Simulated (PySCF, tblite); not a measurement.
# C₄H₁₂AsBO: geometry, infrared bands and NMR shifts

Aim: predict the infrared bands and NMR shifts of C₄H₁₂AsBO (`C=C(C)CO[BH2-][AsH3+]`).

Programs: tblite 0.8.0 and PySCF 2.14.0, with density-fitted response routines of our own. Each step states its level of theory. These are calculated values for one molecule in the gas phase, unless marked as measured. Atoms are numbered from 0 throughout.

## (1) The starting structure

19 atoms, charge 0, multiplicity 1; geometry from: force field or distance geometry start.

Bonds of the start (Å): C0–C1 1.33, C1–C2 1.50, C1–C3 1.47, C3–O4 1.40, O4–B5 1.46, B5–As6 2.04, C0–H7 1.09, C0–H8 1.09, C2–H9 1.13, C2–H10 1.09, C2–H11 1.11, C3–H12 1.12, C3–H13 1.12, B5–H14 1.20, B5–H15 1.19, As6–H16 1.55, As6–H17 1.58, As6–H18 1.58.

## (2) Relaxing the molecule with GFN2-xTB

Job settings and geometry (Å):

```
{"job": {"kind": "relax", "xc": "GFN2-xTB", "basis": "xTB"}, "charge": 0, "multiplicity": 1}
C     -2.082700    -0.042700    -1.977500
C     -1.502200    -0.297000    -0.802800
C     -2.151400    -1.261600     0.141200
C     -0.230300     0.396100    -0.528100
O      0.842000    -0.478500    -0.304600
B      2.087600     0.239300    -0.044500
As     2.382500     0.668800     1.932100
H     -1.591800     0.663200    -2.641200
H     -3.025100    -0.537400    -2.208100
H     -2.669200    -2.089300    -0.434400
H     -1.408600    -1.746100     0.780300
H     -2.984200    -0.788900     0.707300
H     -0.329900     0.996800     0.415600
H      0.009800     1.101300    -1.364200
H      2.200300     1.231300    -0.702600
H      2.980900    -0.491400    -0.354000
H      1.708400    -0.353300     2.889800
H      1.830400     2.123000     2.193100
H      3.923600     0.675800     2.295200
```

Started as:

```console
OMP_NUM_THREADS=1 python probes_run.py task.json out
```

The driver reads the jobs from task.json and runs them one after another.

Output:

```text
step      E/eV     max force
  0    -606.38416    1.998
  1    -606.59704    1.569
  2    -606.90714    1.967
  3    -607.13681    1.519
  4    -607.33934    0.718
  5    -607.39849    0.597
  6    -607.45408    0.602
  7    -607.52154    0.992
  8    -607.61231    1.392
  9    -607.71598    1.438
 10    -607.82367    1.050
 11    -607.91225    0.711
 12    -607.96957    0.541
 13    -608.01733    0.542
 14    -608.05620    0.423
 15    -608.07759    0.352
 16    -608.08741    0.163
 17    -608.09171    0.145
 18    -608.09505    0.133
 19    -608.09823    0.173
 20    -608.10144    0.167
 21    -608.10488    0.161
 22    -608.10814    0.137
 23    -608.11084    0.114
 24    -608.11344    0.113
 25    -608.11658    0.118
 26    -608.12002    0.137
 27    -608.12294    0.135
 28    -608.12503    0.113
 29    -608.12663    0.092
 30    -608.12810    0.096
 31    -608.12964    0.092
 32    -608.13114    0.091
 33    -608.13269    0.092
 34    -608.13463    0.110
 35    -608.13733    0.154
 36    -608.14099    0.210
 37    -608.14539    0.221
 38    -608.14993    0.160
 39    -608.15391    0.167
 40    -608.15698    0.209
 41    -608.15908    0.350
 42    -608.16328    0.168
 43    -608.16900    0.165
 44    -608.17608    0.194
 45    -608.18183    0.320
 46    -608.18847    0.205
 47    -608.19886    0.214
 48    -608.20837    0.233
 49    -608.21113    0.518
 50    -608.22603    0.309
 51    -608.23352    0.267
 52    -608.24442    0.519
 53    -608.25333    0.221
 54    -608.26013    0.164
 55    -608.27242    0.273
 56    -608.27547    0.143
 57    -608.27964    0.143
 58    -608.28394    0.140
 59    -608.28785    0.220
 60    -608.29199    0.283
 61    -608.29647    0.303
 62    -608.30164    0.204
 63    -608.30702    0.220
 64    -608.31306    0.185
 65    -608.31779    0.205
 66    -608.32186    0.157
 67    -608.32525    0.178
 68    -608.32968    0.157
 69    -608.33283    0.172
 70    -608.33594    0.125
 71    -608.33839    0.145
 72    -608.34227    0.152
 73    -608.34668    0.221
 74    -608.35224    0.282
 75    -608.35698    0.225
 76    -608.35542    0.323
 77    -608.36294    0.165
 78    -608.36504    0.124
 79    -608.36762    0.108
 80    -608.36957    0.109
 81    -608.37078    0.109
 82    -608.37277    0.097
 83    -608.37410    0.104
 84    -608.37564    0.103
 85    -608.37776    0.108
 86    -608.38099    0.151
 87    -608.38514    0.183
 88    -608.38996    0.216
 89    -608.39547    0.176
 90    -608.40178    0.173
 91    -608.40765    0.155
 92    -608.40846    0.365
 93    -608.41348    0.099
 94    -608.41510    0.074
 95    -608.41611    0.051
 96    -608.41671    0.046
 97    -608.41716    0.041
 98    -608.41783    0.046
 99    -608.41842    0.062
100    -608.41899    0.054
101    -608.41955    0.051
102    -608.42031    0.077
103    -608.42139    0.089
104    -608.42265    0.097
105    -608.42370    0.067
106    -608.42445    0.056
107    -608.42512    0.073
108    -608.42589    0.093
109    -608.42665    0.080
110    -608.42723    0.058
111    -608.42759    0.049
112    -608.42787    0.043
113    -608.42819    0.038
114    -608.42858    0.049
115    -608.42888    0.059
116    -608.42917    0.041
117    -608.42949    0.037
118    -608.42979    0.034
119    -608.43002    0.031
120    -608.43025    0.032
121    -608.43046    0.031
122    -608.43070    0.039
123    -608.43100    0.045
124    -608.43145    0.061
125    -608.43213    0.077
126    -608.43312    0.085
127    -608.43451    0.099
128    -608.43632    0.096
129    -608.43822    0.096
130    -608.43956    0.072
131    -608.44036    0.053
132    -608.44093    0.051
133    -608.44121    0.069
134    -608.44190    0.051
135    -608.44236    0.049
136    -608.44289    0.032
137    -608.44304    0.033
138    -608.44338    0.027
139    -608.44367    0.033
140    -608.44395    0.032
141    -608.44420    0.036
142    -608.44447    0.047
143    -608.44481    0.039
144    -608.44520    0.040
145    -608.44553    0.040
146    -608.44579    0.034
147    -608.44605    0.036
148    -608.44639    0.044
149    -608.44690    0.049
150    -608.44760    0.073
151    -608.44827    0.057
152    -608.44890    0.051
153    -608.44962    0.053
154    -608.45081    0.059
155    -608.45249    0.078
156    -608.45425    0.075
157    -608.45576    0.092
158    -608.45675    0.124
159    -608.45724    0.129
160    -608.45846    0.085
161    -608.45993    0.084
162    -608.46220    0.073
163    -608.46483    0.094
164    -608.46690    0.104
165    -608.46941    0.088
166    -608.47196    0.097
167    -608.47338    0.075
168    -608.47393    0.143
169    -608.47495    0.065
170    -608.47572    0.056
171    -608.47701    0.060
172    -608.47769    0.060
173    -608.47859    0.056
174    -608.47903    0.061
175    -608.47938    0.052
176    -608.47969    0.037
177    -608.47992    0.029
178    -608.48005    0.032
179    -608.48020    0.023
180    -608.48036    0.022
181    -608.48046    0.021
182    -608.48058    0.021
183    -608.48069    0.022
184    -608.48078    0.025
185    -608.48086    0.029
186    -608.48094    0.024
187    -608.48104    0.027
188    -608.48119    0.031
189    -608.48136    0.036
190    -608.48152    0.028
191    -608.48163    0.022
192    -608.48172    0.019
193    -608.48181    0.023
194    -608.48191    0.029
195    -608.48202    0.032
196    -608.48214    0.028
197    -608.48224    0.023
198    -608.48232    0.018
199    -608.48239    0.020
200    -608.48245    0.019
201    -608.48250    0.014
202    -608.48253    0.011
203    -608.48255    0.007
```

Relaxation path: (not every step is listed)

| step | energy from step 0 (eV) | largest force (eV/Å) |
| --- | --- | --- |
| 0 | 0.0000 | 1.9985 |
| 1 | -0.2129 | 1.5687 |
| 2 | -0.5230 | 1.9668 |
| 3 | -0.7527 | 1.5188 |
| 4 | -0.9552 | 0.7183 |
| 5 | -1.0143 | 0.5965 |
| 6 | -1.0699 | 0.6023 |
| 7 | -1.1374 | 0.9922 |
| 8 | -1.2282 | 1.3921 |
| 27 | -1.7388 | 0.1351 |
| 46 | -1.8043 | 0.2053 |
| 65 | -1.9336 | 0.2048 |
| 84 | -1.9915 | 0.1029 |
| 103 | -2.0372 | 0.0886 |
| 122 | -2.0465 | 0.0389 |
| 141 | -2.0600 | 0.0356 |
| 160 | -2.0743 | 0.0852 |
| 179 | -2.0960 | 0.0235 |
| 198 | -2.0982 | 0.0185 |
| 199 | -2.0982 | 0.0198 |
| 200 | -2.0983 | 0.0186 |
| 201 | -2.0983 | 0.0145 |
| 202 | -2.0984 | 0.0110 |
| 203 | -2.0984 | 0.0073 |

Close pairs (by a distance rule), those that changed most:

| bond | before (Å) | after (Å) | change (Å) |
| --- | --- | --- | --- |
| B5–As6 | 2.044 | 3.776 | +1.731 |
| O4–B5 | 1.461 | 1.322 | -0.139 |
| As6–H18 | 1.583 | 1.487 | -0.096 |
| As6–H17 | 1.577 | 1.509 | -0.068 |
| As6–H16 | 1.554 | 1.488 | -0.066 |
| C2–H9 | 1.133 | 1.086 | -0.047 |
| C1–C3 | 1.474 | 1.509 | +0.035 |
| C3–H13 | 1.120 | 1.095 | -0.025 |

The final coordinates are the input of the step that follows.

## (3) Infrared spectrum with GFN2-xTB

Job settings and geometry (Å):

```
{"job": {"kind": "ir", "xc": "GFN2-xTB", "basis": "xTB"}, "charge": 0, "multiplicity": 1}
C     -1.983478    -0.266899    -1.888573
C     -1.289378    -0.088256    -0.776549
C     -1.553829    -0.836936     0.489829
C     -0.155670     0.905246    -0.702889
O      1.041645     0.277384    -0.275378
B      1.984597    -0.146958    -1.099053
As     1.158171     0.579632     2.512611
H     -1.773516     0.283154    -2.789935
H     -2.799826    -0.967251    -1.939045
H     -2.372406    -1.540198     0.366194
H     -0.656668    -1.379784     0.792304
H     -1.798320    -0.139046     1.292930
H     -0.390688     1.669401     0.051781
H     -0.004954     1.385733    -1.675095
H      1.914296     0.002265    -2.267480
H      2.900984    -0.671192    -0.590874
H      1.705258    -0.799077     2.392839
H      1.581220     0.599084     3.960742
H      2.482757     1.142949     2.138181
```

Output:

```text
mode    cm-1     km/mol
  1      40.0      0.27
  2      54.4      0.38
  3      61.2      0.14
  4      76.4      0.13
  5      93.2      0.75
  6     113.9      9.40
  7     178.1      0.59
  8     206.5      0.16
  9     230.3      1.38
 10     237.6      2.63
 11     366.0      2.08
 12     406.9      0.99
 13     413.6      2.04
 14     453.3      2.51
 15     563.7      3.80
 16     700.4      1.33
 17     861.3      2.17
 18     887.3    107.58
 19     901.1     32.45
 20     918.8      4.98
 21     949.3      3.31
 22     967.4     10.81
 23    1004.4    201.21
 24    1008.4    100.37
 25    1031.6    107.24
 26    1038.3      2.29
 27    1040.9     98.92
 28    1062.7      8.20
 29    1165.6      4.64
 30    1211.7     14.67
 31    1270.3      7.88
 32    1305.6     27.98
 33    1354.9    196.51
 34    1389.1      5.48
 35    1418.1      4.28
 36    1442.2      3.28
 37    1461.2      8.87
 38    1465.7     16.08
 39    1729.9     21.40
 40    1891.6    846.38
 41    2013.1    794.34
 42    2024.4    449.68
 43    2544.3    160.95
 44    2631.6    148.45
 45    2876.3     31.96
 46    2931.6     38.30
 47    2975.4     22.76
 48    2992.6     36.08
 49    3052.8     26.04
 50    3106.1     15.59
 51    3130.1     38.28
```

Which atoms move in the most intense modes:

| cm⁻¹ | km/mol | atoms |
| --- | --- | --- |
| 887 | 107.6 | H14 37 %, H15 34 %, B5 26 % |
| 1004 | 201.2 | H18 40 %, H16 39 %, H17 17 % |
| 1355 | 196.5 | B5 42 %, O4 35 %, H12 12 % |
| 1892 | 846.4 | H17 99 % |
| 2013 | 794.3 | H16 76 %, H18 23 % |
| 2024 | 449.7 | H18 76 %, H16 23 % |
| 2544 | 160.9 | H14 91 % |
| 2632 | 148.4 | H15 90 % |

The optimised geometry no longer has the bonds of the starting formula, so what follows describes that rearranged structure.

## (4) NMR shieldings: PBE0/pcSseg-1

The job, as its differences from that of step 3:

```diff
@@ -1,2 +1,2 @@
-{"job": {"kind": "ir", "xc": "GFN2-xTB", "basis": "xTB"}, "charge": 0, "multiplicity": 1}
+{"job": {"kind": "nmr", "xc": "PBE0", "basis": "pcSseg-1"}, "charge": 0, "multiplicity": 1}
 C     -1.983478    -0.266899    -1.888573
```

With the program's defaults for keys left out, this is: GIAO PBE0/pcSseg-1 NMR shielding, non-relativistic, gas phase.

Output:

```text
coarse grid: 68080 points
cycle   1  E = -2494.6355838523  dE = -2.943e-01  |g| = 8.800e-01  |ddm| = 3.708e+00
cycle   2  E = -2494.5583983997  dE =  7.719e-02  |g| = 9.888e-01  |ddm| = 1.101e+00
cycle   3  E = -2494.7058868867  dE = -1.475e-01  |g| = 2.719e-01  |ddm| = 8.382e-01
cycle   4  E = -2494.7181063803  dE = -1.222e-02  |g| = 5.724e-02  |ddm| = 1.882e-01
cycle   5  E = -2494.7185822863  dE = -4.759e-04  |g| = 1.783e-02  |ddm| = 5.863e-02
cycle   6  E = -2494.7186567409  dE = -7.445e-05  |g| = 6.458e-03  |ddm| = 2.037e-02
cycle   7  E = -2494.7186665595  dE = -9.819e-06  |g| = 9.933e-04  |ddm| = 5.993e-03
final grid: 144792 points
cycle   8  E = -2494.7186534712  dE =  2.541e-08  |g| = 1.198e-03  |ddm| = 3.270e-03
cycle   9  E = -2494.7186531232  dE =  3.480e-07  |g| = 1.722e-03  |ddm| = 2.629e-03
cycle  10  E = -2494.7186538255  dE = -7.023e-07  |g| = 2.153e-04  |ddm| = 1.455e-03
cycle  11  E = -2494.7186538381  dE = -1.261e-08  |g| = 3.781e-05  |ddm| = 2.417e-04
cycle  12  E = -2494.7186538383  dE = -2.346e-10  |g| = 9.135e-06  |ddm| = 2.736e-05
converged SCF energy = -2494.7186538383

GIAO shielding tensors (ppm)
atom      isotropic    diamagn.    paramagn.     s11        s22        s33       span
  0 C       68.533     251.043    -182.510    -30.441     90.871    145.169    175.610
  1 C       31.809     262.650    -230.841    -90.729     30.533    155.624    246.353
  2 C      161.678     246.679     -85.002    148.355    159.020    177.658     29.304
  3 C      105.667     243.613    -137.945     78.542     97.692    140.768     62.225
  4 O       92.094     399.738    -307.644   -124.110     64.189    336.202    460.312
  5 B       54.702     197.680    -142.978     20.171     42.841    101.094     80.923
  6 As    1952.904    2875.614    -922.710   1863.706   1977.203   2017.802    154.096
  7 H       26.522      31.049      -4.527     23.294     25.265     31.006      7.712
  8 H       26.580      30.125      -3.546     23.813     25.121     30.805      6.991
  9 H       29.838      30.147      -0.308     25.609     28.647     35.260      9.651
 10 H       29.172      31.044      -1.872     24.774     29.505     33.237      8.463
 11 H       29.446      29.270       0.177     25.281     29.214     33.844      8.563
 12 H       26.370      29.776      -3.406     23.339     27.047     28.723      5.384
 13 H       27.325      32.018      -4.693     23.721     27.620     30.634      6.913
 14 H       26.502      31.742      -5.240     25.129     26.104     28.272      3.143
 15 H       26.746      32.274      -5.528     25.125     25.873     29.240      4.115
 16 H       29.501      30.240      -0.739     22.560     24.983     40.960     18.399
 17 H       29.636      28.083       1.553     22.184     23.266     43.457     21.272
 18 H       29.567      29.716      -0.149     21.997     25.093     41.611     19.614
```

Run time: 70 s. Hardware: 1 thread of Intel Xeon at 2.70GHz, shared host; peak memory 0.86 GiB.

The references, computed at this level on geometries of the same kind, shield at (ppm): 1H TMS 31.72, 13C TMS 186.9, 17O H2O 336.1, 11B BF3·OEt2 100.1, 75As AsH3 1989. Their shielding less the atom's gives the shift. The references are single molecules in the gas phase, so shifts against H2O, NH3, PH3, H3PO4 or CFCl3 are not on the usual liquid scales and can be off by tens of ppm. Shifts against hydride references such as AlH4− lie on their own scale. Each atom is listed at this fixed geometry, with no averaging over motion; a spectrum would average atoms that exchange fast.

| atoms | σ (ppm) | δ (ppm) |
| --- | --- | --- |
| C1 | 31.8 | 155.1 |
| C0 | 68.5 | 118.4 |
| C3 | 105.7 | 81.3 |
| C2 | 161.7 | 25.2 |
| H12 | 26.37 | 5.35 |
| H14 | 26.50 | 5.22 |
| H7 | 26.52 | 5.20 |
| H8 | 26.58 | 5.14 |
| H15 | 26.75 | 4.97 |
| H13 | 27.32 | 4.39 |
| H10 | 29.17 | 2.55 |
| H11 | 29.45 | 2.27 |
| H16 | 29.50 | 2.22 |
| H18 | 29.57 | 2.15 |
| H17 | 29.64 | 2.08 |
| H9 | 29.84 | 1.88 |
| O4 | 92.1 | 244.0 |
| B5 | 54.7 | 45.4 |
| As6 | 1953 | 36 |

Charges from the same density, by scheme (e):

| atoms | Mulliken | IAO | Hirshfeld | ESP fit |
| --- | --- | --- | --- | --- |
| C0 | -0.05 | -0.33 | -0.11 | -0.61 |
| C1 | -0.51 | 0.02 | 0.01 | 0.25 |
| C2 | -0.14 | -0.42 | -0.12 | -0.35 |
| C3 | 0.19 | -0.06 | 0.01 | -0.12 |
| O4 | -0.50 | -0.34 | -0.12 | -0.08 |
| B5 | 0.27 | 0.13 | 0.16 | 0.29 |
| As6 | -0.15 | 0.08 | 0.10 | -0.08 |

Mayer bond orders: C0–C1 1.99, C1–C2 1.04, C1–C3 1.02, C3–O4 0.83, O4–B5 1.25, B5–As6 0.00.

## (5) What came out

| quantity | value |
| --- | --- |
| strongest single infrared mode (GFN2-xTB) | 1892 cm⁻¹, 846 km/mol |
| zero-point energy (GFN2-xTB) | 90.4 kcal/mol |
| 13C shifts against TMS (PBE0/pcSseg-1) | 155.1, 118.4, 81.3, 25.2 ppm |
| 1H shifts against TMS (PBE0/pcSseg-1) | 5.35, 5.22, 5.20, 5.14, 4.97, 4.39, 2.55, 2.27, 2.22, 2.15, 2.08, 1.88 ppm |
| 17O shifts against H2O (PBE0/pcSseg-1) | 244.0 ppm |
| 11B shifts against BF3·OEt2 (PBE0/pcSseg-1) | 45.4 ppm |
| 75As shifts against AsH3 (PBE0/pcSseg-1) | 36 ppm |

Over 203 steps the energy fell by 2.098 eV; of the close pairs, B5–As6 changed most, 2.044 to 3.776 Å. All 51 modes are real, so the xTB geometry is a minimum. The strongest single mode, at 1892 cm⁻¹, moves mainly H17. Unscaled tight-binding wavenumbers are off by several per cent, some by more. Its intensities can rank the bands wrongly. The structure rearranged or came apart on optimisation; the results belong to the end geometry, not to the formula as drawn. Shifts at one fixed geometry are not the observed spectrum, which averages over the motion. At PBE0/pcSseg-1: The widest tensor belongs to O4: span 460 ppm, with a paramagnetic part of -308 ppm. Spin-orbit coupling is left out, which matters for shieldings and couplings at and beside the heavy atoms.
